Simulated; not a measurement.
# Ta2TiSi3: what a guessed cell relaxes into, part 2 of 2

Aim: relax a trial structure of Ta2TiSi3 and see where it ends.

DFT PBE, scalar-relativistic, plane waves, PAW. Earlier steps stand in the parts before.

## Step 4: Spin check on a coarse mesh

Contents of input.yaml:

```yaml
crystal:
  lattice:
    - [4.5900390272, 0.0, 0.0]
    - [0.0, 4.5900390272, 0.0]
    - [0.0, 0.0, 6.7857482343]
  atoms:
    - { symbol: Ti, position: [0.5, 0.5, 0.5], spin: 1.0 }
    - { symbol: Ta, position: [0.0, 0.5, 0.5] }
    - { symbol: Ta, position: [0.5, 0.0, 0.5] }
    - { symbol: Si, position: [0.5, 0.5, 0.1611983978] }
    - { symbol: Si, position: [0.5, 0.5, 0.8388016022] }
    - { symbol: Si, position: [0.0, 0.0, 0.0] }
basis:
  ecutwfc: 420
kpoints:
  mp_grid: { grid: [4, 4, 4] }
hamiltonian:
  xc: pbe
scf:
  occupations: { method: gaussian, width: 0.1 }
  lower_state_search: "off"
output:
  forces: true
  stress: true
  eigenvalues: true
  populations: true
magnetization:
  spin_polarized: true
```

Run with:

```sh
dft run input.yaml --threads 1 --pin off --max-ram 2560MiB --backend cpu --events-out ev --progress --plain --runs-dir out
```

Log, cut to the lines that bear on the results:

```text
[...]
SCF converged after 17 iterations
Magnetization: 0.0000 μB (25.0000 up, 25.0000 down)
Absolute magnetization: 0.0000 μB (∫|ρ↑−ρ↓|, with the PAW one-centre terms)
Spin contamination: 0.0000 ħ² per cell (⟨S²⟩ above its minimum at these occupations)
Per-site moments (μB) at R_I (Å): [(4.057979519741216e-7, 0.9466955493599999), (6.928233759234514e-7, 0.9466955493599999), (6.928233762642935e-7, 0.9466955493599999), (-3.6008175285187314e-7, 0.9024276881757545), (-3.6008175292520205e-7, 0.9024276881757545), (6.373423117267331e-6, [...]
Free energy (F): -24261.661655 eV
[...]
E sigma→0 (E₀):  -24261.651414 eV
Entropy (-TS):   -0.020483 eV (-3.414 meV/atom)
Fermi energy:    8.470737 eV
[...]
--- Forces (eV/Å), atoms counted from 1 ---
  atom   1  Ti     0.00000000    -0.00000000     0.00000000
  atom   2  Ta     0.00000000     0.00000000     0.00000000
  atom   3  Ta     0.00000000     0.00000000     0.00000000
  atom   4  Si     0.00000000     0.00000000    -0.00552738
  atom   5  Si     0.00000000     0.00000000     0.00552738
  atom   6  Si    -0.00000000     0.00000000     0.00000000
[...]
--- Stress (GPa, compression-positive) ---
        0.097479       0.000000       0.000000
        0.000000       0.097479       0.000000
        0.000000       0.000000       0.130355
  P = ⅓ Tr σ = 0.1084 GPa (1.084 kbar)
--- Band table (eV; the first three rows and the last of 36) ---
[...]
--- Löwdin populations: 6 sites ---
  site symbol       q [e]    m [muB]
     0     Ti     12.1453     0.0000
     1     Ta     12.6388     0.0000
     2     Ta     12.6388     0.0000
     3     Si      4.1049    -0.0000
     4     Si      4.1049    -0.0000
     5     Si      4.0117     0.0000
  spilling = 0.007110 (of n_electrons = 50.000000)
```

Run time: 21 s. Hardware: 1 thread of Arm Neoverse V1, shared host; peak memory 0.46 GiB.

Per atom:

| atom | Löwdin electrons |
| --- | --- |
| Ti1 | 12.15 |
| Ta2 | 12.64 |
| Ta3 | 12.64 |
| Si4 | 4.10 |
| Si5 | 4.10 |
| Si6 | 4.01 |

The Löwdin counts miss 0.36 of the 50 electrons, which the atomic orbitals do not span, so they are no charges.

The same cell is solved with trial moments on Ti. The largest site moment that stays is 0.00 μB and the cell's total 0.00 μB. The workflow keeps spin only above 0.25 μB on a site, so the next run goes without spin.

## Step 5: Relaxation on the finer mesh

The end of the coarse run is made exact in the group found at a tolerance of 0.06 Å and reduced to its primitive cell.

Contents of input.yaml:

```yaml
crystal:
  lattice:
    - [4.5900390272, 0.0, 0.0]
    - [0.0, 4.5900390272, 0.0]
    - [0.0, 0.0, 6.7857482343]
  atoms:
    - { symbol: Ti, position: [0.5, 0.5, 0.5] }
    - { symbol: Ta, position: [0.0, 0.5, 0.5] }
    - { symbol: Ta, position: [0.5, 0.0, 0.5] }
    - { symbol: Si, position: [0.5, 0.5, 0.1611983978] }
    - { symbol: Si, position: [0.5, 0.5, 0.8388016022] }
    - { symbol: Si, position: [0.0, 0.0, 0.0] }
basis:
  ecutwfc: 420
kpoints:
  mp_grid: { grid: [8, 8, 6] }
hamiltonian:
  xc: pbe
scf:
  occupations: { method: gaussian, width: 0.1 }
output:
  forces: true
  stress: true
  eigenvalues: true
relax:
  adjacent_minimum: "off"
  f_tol: 0.01
  max_steps: 80
  cell: { stress_tol: 0.05 }
```

Run with:

```sh
dft run input.yaml --threads 1 --pin off --max-ram 2560MiB --backend cpu --events-out ev --progress --plain --runs-dir out
```

Log, cut to the lines that bear on the results:

```text
Warning: RAYON_NUM_THREADS=1 ignored (pool sized by the plan → 1); use --threads N
[...]
[... 5 set-up lines as earlier in the session ...]
[...]
Crystal: 6 atoms, lattice volume = 142.965 Å³
Basis set: ecut = 420 eV, 2815 PW (Γ), exchange–correlation on 64×64×96 points (8 copies of the dense FFT grid, shifted against one another)
Bands: 31, of which v1, the nominal top of the filled ones, is band 25 counted from 1 (24 counted from 0)
[... 1 set-up line as earlier in the session ...]
Space group: P4/mmm (ITA 123), of the structure as read, at distance tolerance 5.2e-5 Å
k-points: 60 of 384
[...]
        0.000000       0.000000      -0.003297
  P = ⅓ Tr σ = 0.0009 GPa (0.009 kbar)
--- Band table (eV; the first three rows and the last of 60) ---
[...]
--- Relaxed structure (3 steps of the walk, 3 accepted, 1 SCFs on fresh bases) ---
  F+E_penalty+E_count = -24261.41157472 eV   max|allowed force component| = 9.154e-4 eV/Å   (the final SCF, on the basis selected at the relaxed cell)
  cell:  # Å, volume = 144.1256 Å³
    - [4.609846472513693, 0.0, 0.0]
    - [0.0, 4.609846472513693, 0.0]
    - [0.0, 0.0, 6.782161632844153]
  atoms:
    - { symbol: Ti, position: [0.49999999999999994, 0.49999999999999994, 0.4999999999999999] }
    - { symbol: Ta, position: [-2.987796112042907e-38, 0.49999999999999994, 0.4999999999999999] }
    - { symbol: Ta, position: [0.49999999999999994, -1.741458305305007e-37, 0.4999999999999999] }
    - { symbol: Si, position: [0.49999999999999994, 0.49999999999999994, 0.1616065004418626] }
    - { symbol: Si, position: [0.49999999999999994, 0.49999999999999994, 0.8383934995581374] }
    - { symbol: Si, position: [2.9792595517227816e-37, -3.07316171524413e-38, -1.065175752719673e-20] }
```

Run time: 61 s. Hardware: 1 thread of Arm Neoverse V1, shared host; peak memory 0.53 GiB.

Relaxation path:

```csv
step,energy from step 1 (eV/cell),largest force component (eV/Å),pressure (GPa),volume (Å³)
1,0.0000,0.0827,0.51,142.97
2,-0.0029,0.0407,0.09,143.91
3,-0.0030,0.0010,0.00,144.13
4,-0.0032,0.0009,0.00,144.13
```

Step 1 is the start. Step 4 repeats the geometry before it on a plane-wave basis chosen anew for that cell, so its energy need not be comparable with the rows above.

|  | before | after | change |
| --- | --- | --- | --- |
| a (Å) | 4.590 | 4.610 | +0.4 % |
| b (Å) | 4.590 | 4.610 | +0.4 % |
| c (Å) | 6.786 | 6.782 | -0.1 % |
| volume (Å³/atom) | 23.83 | 24.02 | +0.8 % |
| shortest distance (Å) | 2.188 | 2.192 | +0.2 % |
| space group (0.01 Å) | P4/mmm | P4/mmm | same |

Forces and stress were held to the start's 16 operations: a distortion of lower symmetry was not tested.

## Step 6: Summary of results

What follows sums up all 2 parts. Changes of volume or cell count from the first structure of part 1.

| quantity | value |
| --- | --- |
| symmetry at the end (tolerance 0.05 Å) | space group P4/mmm (No. 123) |
| conventional cell | a = 4.610 Å, b = 4.610 Å, c = 6.782 Å, α = 90.00°, β = 90.00°, γ = 90.00° |
| volume | 24.02 Å³/atom |
| energy over the elements | +1.70 eV/atom |
| gap on the mesh | none (metal) |

What this shows: The space group P4/mmm (No. 123) is kept, and the volume per atom grows by 58.7 % from the first guess. With a positive formation energy it can't be a ground state. No finished test with a distortion of lower symmetry is shown, so the end may be a saddle point. The runs treat Ta without spin-orbit coupling. Other magnetic orders were not searched.
